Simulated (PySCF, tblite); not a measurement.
# C₄H₉Al: Lewis adducts

Aim: compute the Lewis adducts of C₄H₉Al (`C1C[CH2][AlH][CH2]1`).

Programs: tblite 0.8.0 and PySCF 2.14.0, with routines of our own; each step states its level. All values are computed. Atoms count from 0.

### Step 1. The starting structure

14 atoms, charge 0, multiplicity 1; geometry from: start built from the parent or by distance geometry.

### Step 2. Optimising the geometry with GFN2-xTB

Job settings and geometry (Å):

```
{"job": {"kind": "relax", "xc": "GFN2-xTB", "basis": "xTB"}, "charge": 0, "multiplicity": 1}
C      0.372600    -0.870300    -0.706800
C     -1.050700    -0.608600    -0.135500
C     -1.161900     0.829900     0.341600
Al     0.612400     1.338400     0.955400
C      1.428900    -0.301000     0.236600
H      0.509200    -1.954600    -0.861200
H      0.424300    -0.359200    -1.704900
H     -1.809000    -0.849200    -0.860800
H     -1.177700    -1.296300     0.760900
H     -1.942800     0.920600     1.154200
H     -1.464500     1.488500    -0.521000
H      1.244400     2.728300     0.589300
H      2.342900    -0.056800    -0.329400
H      1.670700    -1.010600     1.037200
```

The run is started by

```bash
$ OMP_NUM_THREADS=1 python redox_run.py task.json out
```

One launch serves the whole session: the jobs run in the order shown.

The program printed:

```text
step      E/eV     max force
  0    -385.17132    1.984
  1    -385.32583    1.398
  2    -385.41567    1.114
  3    -385.52351    1.027
  4    -385.61846    0.664
  5    -385.65391    0.419
  6    -385.67330    0.386
  7    -385.69147    0.450
  8    -385.70298    0.267
  9    -385.71178    0.216
 10    -385.72052    0.274
 11    -385.73005    0.388
 12    -385.73877    0.300
 13    -385.74520    0.205
 14    -385.75041    0.165
 15    -385.75635    0.297
 16    -385.76356    0.345
 17    -385.77063    0.242
 18    -385.77596    0.167
 19    -385.78001    0.160
 20    -385.78415    0.230
 21    -385.78890    0.238
 22    -385.79325    0.191
 23    -385.79605    0.132
 24    -385.79761    0.104
 25    -385.79872    0.077
 26    -385.79982    0.101
 27    -385.80084    0.093
 28    -385.80158    0.070
 29    -385.80212    0.065
 30    -385.80268    0.059
 31    -385.80338    0.078
 32    -385.80418    0.076
 33    -385.80490    0.066
 34    -385.80548    0.062
 35    -385.80604    0.068
 36    -385.80676    0.094
 37    -385.80777    0.135
 38    -385.80897    0.132
 39    -385.81004    0.083
 40    -385.81079    0.077
 41    -385.81134    0.065
 42    -385.81184    0.088
 43    -385.81246    0.083
 44    -385.81327    0.100
 45    -385.81420    0.105
 46    -385.81510    0.075
 47    -385.81594    0.090
 48    -385.81668    0.064
 49    -385.81738    0.093
 50    -385.81796    0.075
 51    -385.81833    0.046
 52    -385.81855    0.039
 53    -385.81874    0.036
 54    -385.81891    0.034
 55    -385.81908    0.047
 56    -385.81929    0.046
 57    -385.81959    0.044
 58    -385.81992    0.046
 59    -385.82019    0.038
 60    -385.82037    0.033
 61    -385.82055    0.035
 62    -385.82080    0.054
 63    -385.82110    0.052
 64    -385.82134    0.041
 65    -385.82146    0.030
 66    -385.82152    0.026
 67    -385.82160    0.022
 68    -385.82167    0.024
 69    -385.82173    0.026
 70    -385.82179    0.020
 71    -385.82186    0.028
 72    -385.82197    0.033
 73    -385.82208    0.033
 74    -385.82215    0.021
 75    -385.82218    0.009
```

Hardware: 1 thread of Arm Neoverse V1, shared host.

Step by step: (not every step is listed)

| step | energy from step 0 (eV) | largest force (eV/Å) |
| --- | --- | --- |
| 0 | 0.0000 | 1.9840 |
| 1 | -0.1545 | 1.3980 |
| 2 | -0.2443 | 1.1143 |
| 3 | -0.3522 | 1.0266 |
| 4 | -0.4471 | 0.6638 |
| 5 | -0.4826 | 0.4187 |
| 6 | -0.5020 | 0.3860 |
| 7 | -0.5202 | 0.4496 |
| 8 | -0.5317 | 0.2673 |
| 14 | -0.5791 | 0.1654 |
| 20 | -0.6128 | 0.2296 |
| 26 | -0.6285 | 0.1009 |
| 32 | -0.6329 | 0.0756 |
| 38 | -0.6377 | 0.1317 |
| 44 | -0.6420 | 0.1004 |
| 50 | -0.6466 | 0.0748 |
| 56 | -0.6480 | 0.0457 |
| 62 | -0.6495 | 0.0542 |
| 68 | -0.6504 | 0.0242 |
| 70 | -0.6505 | 0.0202 |
| 71 | -0.6505 | 0.0282 |
| 72 | -0.6507 | 0.0326 |
| 73 | -0.6508 | 0.0327 |
| 74 | -0.6508 | 0.0206 |
| 75 | -0.6509 | 0.0088 |

Distances of close pairs at the start and the end, largest changes first:

| bond | before (Å) | after (Å) | change (Å) |
| --- | --- | --- | --- |
| C2–Al3 | 1.945 | 1.997 | +0.052 |
| C1–H8 | 1.137 | 1.095 | -0.042 |
| C2–H9 | 1.131 | 1.095 | -0.036 |
| Al3–C4 | 1.967 | 1.998 | +0.030 |
| Al3–H11 | 1.570 | 1.541 | -0.029 |
| C0–H6 | 1.123 | 1.094 | -0.028 |
| C2–H10 | 1.127 | 1.099 | -0.028 |
| C1–C2 | 1.520 | 1.545 | +0.026 |

The next job starts from the end point, and lists it.

### Step 3. Vibrational analysis with GFN2-xTB

Job settings and geometry (Å):

```
{"job": {"kind": "ir", "xc": "GFN2-xTB", "basis": "xTB"}, "charge": 0, "multiplicity": 1}
C      0.340899    -0.851715    -0.716396
C     -0.999318    -0.593837    -0.008301
C     -1.235154     0.921658     0.181737
Al     0.636043     1.398637     0.692046
C      1.517554    -0.300671     0.120579
H      0.454438    -1.922643    -0.907907
H      0.319400    -0.344418    -1.685898
H     -1.810649    -1.055200    -0.578944
H     -0.967169    -1.079540     0.972040
H     -2.061316     1.082545     0.881976
H     -1.572345     1.349551    -0.772266
H      1.218929     2.675768     1.327604
H      2.427434    -0.277466    -0.488372
H      1.729899    -1.003615     0.937770
```

The program printed:

```text
mode    cm-1     km/mol
  1     117.5      1.66
  2     242.4      3.88
  3     325.1     24.07
  4     339.0     20.92
  5     431.4     46.17
  6     489.4     21.81
  7     490.6    188.77
  8     605.4    116.57
  9     609.9      8.99
 10     694.1    231.22
 11     860.8     22.75
 12     877.6      0.96
 13     895.4      2.81
 14     989.7      0.33
 15    1016.4      5.13
 16    1043.8     19.17
 17    1097.9      0.26
 18    1141.9      2.33
 19    1187.6      0.42
 20    1245.9      0.13
 21    1251.3      0.61
 22    1329.0      2.29
 23    1331.8      2.89
 24    1456.4      0.30
 25    1460.9      4.98
 26    1487.3      0.15
 27    1494.3      0.34
 28    1818.0    577.73
 29    2878.9      0.82
 30    2881.1     42.96
 31    2921.6      2.01
 32    2926.3     51.93
 33    2928.4     37.87
 34    2931.3     66.93
 35    2944.3     75.56
 36    2950.9     95.01
ZPE 297.232  H(298)-E 316.461  G(298)-E 222.038 kJ/mol  S 316.69 J/(mol K)
```

Hardware: 1 thread of Arm Neoverse V1, shared host.

The strongest bands and the atoms that carry them (share of the mass-weighted mode):

| cm⁻¹ | km/mol | atoms |
| --- | --- | --- |
| 491 | 188.8 | H11 81 % |
| 605 | 116.6 | Al3 25 %, C4 17 %, C2 13 %, H13 11 % |
| 694 | 231.2 | Al3 20 %, C2 15 %, C4 15 %, H12 12 % |
| 1818 | 577.7 | H11 96 % |
| 2926 | 51.9 | H12 41 %, H9 30 %, H8 14 % |
| 2931 | 66.9 | H5 36 %, H7 27 %, H6 19 % |
| 2944 | 75.6 | H8 33 %, H6 26 %, H7 19 %, H5 10 % |
| 2951 | 95.0 | H5 38 %, H7 27 %, H6 18 %, H8 11 % |

### Step 4. Optimising the geometry at PBE0-D3(BJ)/ma-def2-SVP

The job, as its differences from that of step 3:

```diff
@@ -1,2 +1,2 @@
-{"job": {"kind": "ir", "xc": "GFN2-xTB", "basis": "xTB"}, "charge": 0, "multiplicity": 1}
+{"job": {"xc": "PBE0", "basis": "ma-def2-SVP", "d3": "d3bj", "grid": 1, "kind": "geom"}, "charge": 0, "multiplicity": 1}
 C      0.340899    -0.851715    -0.716396
```

The program printed:

```text
step   0  E = -399.76936854  max force = 0.014006
step   1  E = -399.77308490  max force = 0.005227
step   2  E = -399.77357509  max force = 0.001528
step   3  E = -399.77359857  max force = 0.000290
step   4  E = -399.77360389  max force = 0.000116
optimisation converged
```

Run time: 30 s. Hardware: 1 thread of Arm Neoverse V1, shared host; peak memory 0.53 GiB.

Relaxation path:

| step | energy from step 0 (eV) | largest force component (eV/Å) |
| --- | --- | --- |
| 0 | 0.0000 | 0.7202 |
| 1 | -0.1011 | 0.2688 |
| 2 | -0.1145 | 0.0786 |
| 3 | -0.1151 | 0.0149 |
| 4 | -0.1152 | 0.0060 |

Distances of close pairs at the start and the end, largest changes first:

| bond | before (Å) | after (Å) | change (Å) |
| --- | --- | --- | --- |
| Al3–H11 | 1.541 | 1.593 | +0.052 |
| Al3–C4 | 1.998 | 1.969 | -0.029 |
| C2–Al3 | 1.997 | 1.969 | -0.028 |
| C0–H6 | 1.094 | 1.106 | +0.012 |
| C1–H8 | 1.095 | 1.106 | +0.012 |
| C0–H5 | 1.094 | 1.104 | +0.010 |
| C1–H7 | 1.094 | 1.104 | +0.010 |
| C2–H10 | 1.099 | 1.108 | +0.009 |

The end geometry:

```xyz
14
C4H9Al
C     0.3021   -0.8813   -0.7518
C    -1.0152   -0.6297    0.0021
C    -1.2008    0.8686    0.3140
Al    0.6594    1.3950    0.6866
C     1.4960   -0.2437   -0.0142
H     0.4437   -1.9641   -0.9159
H     0.2163   -0.4339   -1.7597
H    -1.8635   -1.0451   -0.5698
H    -0.9864   -1.1976    0.9509
H    -1.9591    1.0536    1.0916
H    -1.5584    1.4040   -0.5878
H     1.2793    2.7081    1.3413
H     2.3885   -0.1398   -0.6516
H     1.8058   -0.8854    0.8344
```

| at the end point | value |
| --- | --- |
| point group (found at 0.08 Å tolerance) | C2 |
| rotational constants (GHz, main isotopes) | 5.323, 4.291, 2.600 |
| dipole moment (D) | 0.11 |

### Step 5. Geometry optimisation at PBE0-D3(BJ)/ma-def2-SVP

This step treats C2H6O, `COC`.

Job settings and geometry (Å):

```
{"job": {"xc": "PBE0", "basis": "ma-def2-SVP", "d3": "d3bj", "grid": 1, "kind": "geom"}, "charge": 0, "multiplicity": 1}
O      0.068176    -0.184609    -0.753435
C      1.153124    -0.191823     0.137147
C     -1.140352     0.175222    -0.137004
H      2.027479    -0.491169    -0.436924
H      1.321659     0.803670     0.568131
H      0.992264    -0.904872     0.956100
H     -1.406854    -0.531354     0.659788
H     -1.904926     0.153571    -0.910716
H     -1.083446     1.183350     0.293792
```

The program printed:

```text
step   0  E = -154.73577453  max force = 0.012196
step   1  E = -154.73637255  max force = 0.002150
step   2  E = -154.73639041  max force = 0.000103
step   3  E = -154.73639499  max force = 0.000267
optimisation converged
```

Run time: 5.5 s. Hardware: 1 thread of Arm Neoverse V1, shared host; peak memory 0.36 GiB.

The steps of the relaxation:

| step | energy from step 0 (eV) | largest force component (eV/Å) |
| --- | --- | --- |
| 0 | 0.0000 | 0.6271 |
| 1 | -0.0163 | 0.1106 |
| 2 | -0.0168 | 0.0053 |
| 3 | -0.0169 | 0.0137 |

Close pairs (by a distance rule), those that changed most:

| bond | before (Å) | after (Å) | change (Å) |
| --- | --- | --- | --- |
| C1–H3 | 1.088 | 1.099 | +0.011 |
| C2–H7 | 1.088 | 1.099 | +0.011 |
| C1–H5 | 1.098 | 1.108 | +0.011 |
| C2–H6 | 1.098 | 1.108 | +0.011 |
| C2–H8 | 1.098 | 1.108 | +0.011 |
| C1–H4 | 1.098 | 1.108 | +0.010 |
| O0–C1 | 1.404 | 1.394 | -0.010 |
| O0–C2 | 1.404 | 1.394 | -0.009 |

The end geometry:

| atom | x (Å) | y (Å) | z (Å) |
| --- | --- | --- | --- |
| O0 | 0.0862 | -0.1811 | -0.7482 |
| C1 | 1.1470 | -0.1973 | 0.1562 |
| C2 | -1.1304 | 0.1773 | -0.1691 |
| H3 | 2.0527 | -0.4921 | -0.3915 |
| H4 | 1.3165 | 0.7998 | 0.6094 |
| H5 | 0.9776 | -0.9231 | 0.9764 |
| H6 | -1.4277 | -0.5280 | 0.6325 |
| H7 | -1.8983 | 0.1587 | -0.9546 |
| H8 | -1.0946 | 1.1960 | 0.2662 |

| at the end point | value |
| --- | --- |
| point group (found at 0.08 Å tolerance) | C2v |
| rotational constants (GHz, main isotopes) | 40.050, 10.067, 8.971 |
| dipole moment (D) | 1.42 |

### Step 6. Single point (C₄H₉Al): wB97X-D3(BJ)/ma-def2-SVP

Geometry: PBE0-D3(BJ)/ma-def2-SVP.

Job settings and geometry (Å):

```
{"job": {"kind": "sp", "xc": "wB97X", "basis": "ma-def2-SVP", "d3": "d3bj", "grid": 2}, "charge": 0, "multiplicity": 1}
C      0.302053    -0.881347    -0.751761
C     -1.015192    -0.629696     0.002122
C     -1.200829     0.868581     0.314033
Al     0.659381     1.395008     0.686607
C      1.496006    -0.243684    -0.014215
H      0.443654    -1.964078    -0.915884
H      0.216332    -0.433887    -1.759709
H     -1.863527    -1.045139    -0.569775
H     -0.986436    -1.197625     0.950942
H     -1.959078     1.053634     1.091630
H     -1.558355     1.404040    -0.587783
H      1.279309     2.708066     1.341309
H      2.388527    -0.139846    -0.651628
H      1.805788    -0.885445     0.834371
```

The program printed:

```text
coarse grid: 11552 points
cycle   1  E = -400.1111752748  dE =  4.727e-01  |g| = 2.932e-01  |ddm| = 3.688e+00
cycle   2  E = -400.1318211255  dE = -2.065e-02  |g| = 1.815e-01  |ddm| = 6.023e-01
cycle   3  E = -400.1405389773  dE = -8.718e-03  |g| = 3.717e-02  |ddm| = 2.302e-01
cycle   4  E = -400.1410596881  dE = -5.207e-04  |g| = 6.226e-03  |ddm| = 8.572e-02
cycle   5  E = -400.1410748480  dE = -1.516e-05  |g| = 1.811e-03  |ddm| = 1.876e-02
cycle   6  E = -400.1410763974  dE = -1.549e-06  |g| = 7.004e-04  |ddm| = 6.727e-03
final grid: 105072 points
cycle   7  E = -400.1971515471  dE = -1.194e-05  |g| = 1.771e-03  |ddm| = 1.991e-02
cycle   8  E = -400.1971519831  dE = -4.360e-07  |g| = 1.326e-03  |ddm| = 4.395e-03
cycle   9  E = -400.1971524320  dE = -4.488e-07  |g| = 1.093e-04  |ddm| = 1.519e-03
cycle  10  E = -400.1971524372  dE = -5.207e-09  |g| = 2.088e-05  |ddm| = 4.885e-04
converged SCF energy = -400.1971524372
```

Run time: 4.6 s. Hardware: 1 thread of Arm Neoverse V1, shared host; peak memory 0.74 GiB.

### Step 7. Relaxing the molecule with GFN2-xTB

This step treats C4H9AlF−, `[F][AlH-]1[CH2]CC[CH2]1`.

Job settings and geometry (Å):

```
{"job": {"kind": "relax", "xc": "GFN2-xTB", "basis": "xTB"}, "charge": -1, "multiplicity": 1}
C      0.318300    -0.887500    -0.757000
C     -1.025900    -0.621000    -0.020900
C     -1.183400     0.861000     0.317200
Al     0.656900     1.409600     0.666000
C      1.492800    -0.247500    -0.002900
H      0.432700    -1.965800    -0.924700
H      0.216800    -0.428100    -1.770700
H     -1.852100    -1.036100    -0.564800
H     -0.977400    -1.204500     0.949700
H     -1.968400     1.051000     1.096900
H     -1.565300     1.400100    -0.594700
H      1.270900     2.701400     1.341200
H      2.377400    -0.137500    -0.635000
H      1.813200    -0.887400     0.825500
F      0.727500     1.217500     2.544400
```

The program printed:

```text
step      E/eV     max force
  0    -522.16300    5.094
  1    -522.65993    3.687
  2    -523.15135    2.145
  3    -523.31020    1.786
  4    -523.58208    0.889
  5    -523.61859    0.564
  6    -523.64255    0.558
  7    -523.65653    0.497
  8    -523.67461    0.376
  9    -523.69367    0.511
 10    -523.71193    0.582
 11    -523.72704    0.422
 12    -523.73721    0.241
 13    -523.74511    0.242
 14    -523.75195    0.305
 15    -523.75812    0.328
 16    -523.76348    0.228
 17    -523.76775    0.168
 18    -523.77114    0.133
 19    -523.77416    0.171
 20    -523.77712    0.160
 21    -523.78005    0.145
 22    -523.78306    0.156
 23    -523.78625    0.133
 24    -523.78947    0.168
 25    -523.79250    0.129
 26    -523.79528    0.129
 27    -523.79746    0.106
 28    -523.79879    0.079
 29    -523.79962    0.066
 30    -523.80035    0.079
 31    -523.80111    0.079
 32    -523.80179    0.068
 33    -523.80231    0.070
 34    -523.80278    0.061
 35    -523.80338    0.069
 36    -523.80413    0.080
 37    -523.80488    0.069
 38    -523.80564    0.083
 39    -523.80658    0.091
 40    -523.80790    0.099
 41    -523.80944    0.091
 42    -523.81081    0.097
 43    -523.81186    0.100
 44    -523.81286    0.092
 45    -523.81412    0.099
 46    -523.81572    0.097
 47    -523.81749    0.124
 48    -523.81961    0.140
 49    -523.82244    0.165
 50    -523.82591    0.167
 51    -523.82931    0.137
 52    -523.83077    0.211
 53    -523.83373    0.123
 54    -523.83515    0.090
 55    -523.83658    0.092
 56    -523.83718    0.074
 57    -523.83804    0.051
 58    -523.83836    0.040
 59    -523.83859    0.037
 60    -523.83878    0.035
 61    -523.83893    0.027
 62    -523.83906    0.024
 63    -523.83918    0.024
 64    -523.83929    0.023
 65    -523.83937    0.020
 66    -523.83944    0.021
 67    -523.83953    0.020
 68    -523.83963    0.021
 69    -523.83972    0.019
 70    -523.83980    0.018
 71    -523.83986    0.016
 72    -523.83992    0.017
 73    -523.83997    0.017
 74    -523.84002    0.018
 75    -523.84005    0.017
 76    -523.84008    0.015
 77    -523.84011    0.014
 78    -523.84014    0.014
 79    -523.84016    0.009
```

Hardware: 1 thread of Arm Neoverse V1, shared host.

Relaxation path: (not every step is listed)

| step | energy from step 0 (eV) | largest force (eV/Å) |
| --- | --- | --- |
| 0 | 0.0000 | 5.0938 |
| 1 | -0.4969 | 3.6871 |
| 2 | -0.9883 | 2.1450 |
| 3 | -1.1472 | 1.7859 |
| 4 | -1.4191 | 0.8887 |
| 5 | -1.4556 | 0.5640 |
| 6 | -1.4796 | 0.5578 |
| 7 | -1.4935 | 0.4966 |
| 8 | -1.5116 | 0.3759 |
| 14 | -1.5889 | 0.3046 |
| 20 | -1.6141 | 0.1603 |
| 26 | -1.6323 | 0.1290 |
| 32 | -1.6388 | 0.0679 |
| 38 | -1.6426 | 0.0826 |
| 44 | -1.6499 | 0.0924 |
| 50 | -1.6629 | 0.1669 |
| 56 | -1.6742 | 0.0743 |
| 62 | -1.6761 | 0.0245 |
| 68 | -1.6766 | 0.0210 |
| 74 | -1.6770 | 0.0177 |
| 75 | -1.6771 | 0.0166 |
| 76 | -1.6771 | 0.0149 |
| 77 | -1.6771 | 0.0140 |
| 78 | -1.6771 | 0.0145 |
| 79 | -1.6772 | 0.0094 |

Close pairs (by a distance rule), those that changed most:

| bond | before (Å) | after (Å) | change (Å) |
| --- | --- | --- | --- |
| Al3–F14 | 1.890 | 1.693 | -0.196 |
| C2–Al3 | 1.952 | 2.060 | +0.108 |
| Al3–C4 | 1.973 | 2.052 | +0.079 |
| C1–H8 | 1.134 | 1.096 | -0.038 |
| C1–H7 | 1.073 | 1.104 | +0.031 |
| C0–C1 | 1.556 | 1.528 | -0.028 |
| C0–H6 | 1.118 | 1.095 | -0.023 |
| C2–H10 | 1.126 | 1.104 | -0.022 |

The final coordinates are the input of the step that follows.

### Step 8. Vibrational analysis with GFN2-xTB

Job settings and geometry (Å):

```
{"job": {"kind": "ir", "xc": "GFN2-xTB", "basis": "xTB"}, "charge": -1, "multiplicity": 1}
C      0.354242    -0.692834    -0.766362
C     -1.006747    -0.639679    -0.074781
C     -1.232341     0.759853     0.511696
Al     0.675961     1.326237     1.040291
C      1.462389    -0.395590     0.248620
H      0.486251    -1.665901    -1.271429
H      0.370560     0.082471    -1.539402
H     -1.802797    -0.931440    -0.781863
H     -1.008706    -1.379316     0.733558
H     -2.079957     0.713543     1.213548
H     -1.587261     1.408259    -0.308290
H      1.153441     2.584113     0.179213
H      2.419177    -0.337680    -0.294500
H      1.564799    -1.274675     0.906641
F      0.964779     1.667754     2.673419
```

The program printed:

```text
mode    cm-1     km/mol
  1      60.0      0.41
  2     136.7      1.87
  3     199.0      4.08
  4     229.3      2.04
  5     312.3      2.47
  6     415.6     28.25
  7     421.5     17.37
  8     511.5     61.43
  9     530.0     38.11
 10     565.8     79.38
 11     616.1     84.61
 12     655.2    335.84
 13     728.3    411.94
 14     868.8     18.23
 15     895.2      1.25
 16     923.3      1.66
 17    1013.2      4.51
 18    1045.3      8.62
 19    1076.4     36.49
 20    1119.8      2.38
 21    1188.9      0.71
 22    1231.3      0.43
 23    1278.6      4.43
 24    1279.4      0.09
 25    1345.4     14.75
 26    1345.7      6.34
 27    1496.1     10.37
 28    1497.2    195.56
 29    1504.1    325.00
 30    1513.1     14.90
 31    1523.0     50.22
 32    2785.3     85.77
 33    2797.8    290.48
 34    2811.3    101.74
 35    2817.8    286.47
 36    2850.3    196.03
 37    2851.6    117.60
 38    2918.4     66.13
 39    2926.4    171.23
ZPE 300.768  H(298)-E 323.581  G(298)-E 218.208 kJ/mol  S 353.42 J/(mol K)
```

Hardware: 1 thread of Arm Neoverse V1, shared host.

Which atoms move in the most intense modes:

| cm⁻¹ | km/mol | atoms |
| --- | --- | --- |
| 655 | 335.8 | H11 31 %, Al3 20 %, C4 11 % |
| 728 | 411.9 | Al3 45 %, F14 22 %, H11 21 % |
| 1497 | 195.6 | H11 44 % |
| 1504 | 325.0 | H11 41 %, H8 21 %, H7 20 % |
| 2798 | 290.5 | H7 43 %, H5 31 %, H10 14 % |
| 2818 | 286.5 | H13 44 %, H12 23 %, H10 14 % |
| 2850 | 196.0 | H9 68 %, H10 24 % |
| 2926 | 171.2 | H6 83 % |

### Step 9. Geometry optimisation at PBE0-D3(BJ)/ma-def2-SVP

This step treats C4H9AlF−, `[F][AlH-]1[CH2]CC[CH2]1`.

The job, as its differences from that of step 8:

```diff
@@ -1,2 +1,2 @@
-{"job": {"kind": "ir", "xc": "GFN2-xTB", "basis": "xTB"}, "charge": -1, "multiplicity": 1}
+{"job": {"xc": "PBE0", "basis": "ma-def2-SVP", "d3": "d3bj", "grid": 1, "kind": "geom"}, "charge": -1, "multiplicity": 1}
 C      0.354242    -0.692834    -0.766362
```

The program printed:

```text
step   0  E = -499.58716042  max force = 0.022449
step   1  E = -499.59229769  max force = 0.004969
step   2  E = -499.59295185  max force = 0.002069
step   3  E = -499.59324050  max force = 0.001328
step   4  E = -499.59338357  max force = 0.001694
step   5  E = -499.59344094  max force = 0.000609
step   6  E = -499.59345859  max force = 0.000583
step   7  E = -499.59345944  max force = 0.000752
step   8  E = -499.59346489  max force = 0.000539
step   9  E = -499.59346990  max force = 0.000251
optimisation converged
```

It took 85 s on 1 thread of Arm Neoverse V1, shared host; peak memory 0.63 GiB.

Along the way:

| step | energy from step 0 (eV) | largest force component (eV/Å) |
| --- | --- | --- |
| 0 | 0.0000 | 1.1544 |
| 1 | -0.1398 | 0.2555 |
| 2 | -0.1576 | 0.1064 |
| 3 | -0.1654 | 0.0683 |
| 4 | -0.1693 | 0.0871 |
| 5 | -0.1709 | 0.0313 |
| 6 | -0.1714 | 0.0300 |
| 7 | -0.1714 | 0.0387 |
| 8 | -0.1716 | 0.0277 |
| 9 | -0.1717 | 0.0129 |

Distances of close pairs at the start and the end, largest changes first:

| bond | before (Å) | after (Å) | change (Å) |
| --- | --- | --- | --- |
| Al3–F14 | 1.693 | 1.751 | +0.058 |
| Al3–H11 | 1.597 | 1.643 | +0.046 |
| C2–Al3 | 2.060 | 2.031 | -0.029 |
| Al3–C4 | 2.052 | 2.032 | -0.019 |
| C0–H6 | 1.095 | 1.109 | +0.014 |
| C1–H8 | 1.096 | 1.108 | +0.013 |
| C0–C1 | 1.528 | 1.538 | +0.010 |
| C1–H7 | 1.104 | 1.111 | +0.007 |

The final coordinates are the input of the step that follows.

| at the end point | value |
| --- | --- |
| point group (found at 0.08 Å tolerance) | C1 |
| rotational constants (GHz, main isotopes) | 4.389, 2.092, 1.708 |

(Continued in part 2 of 3.)
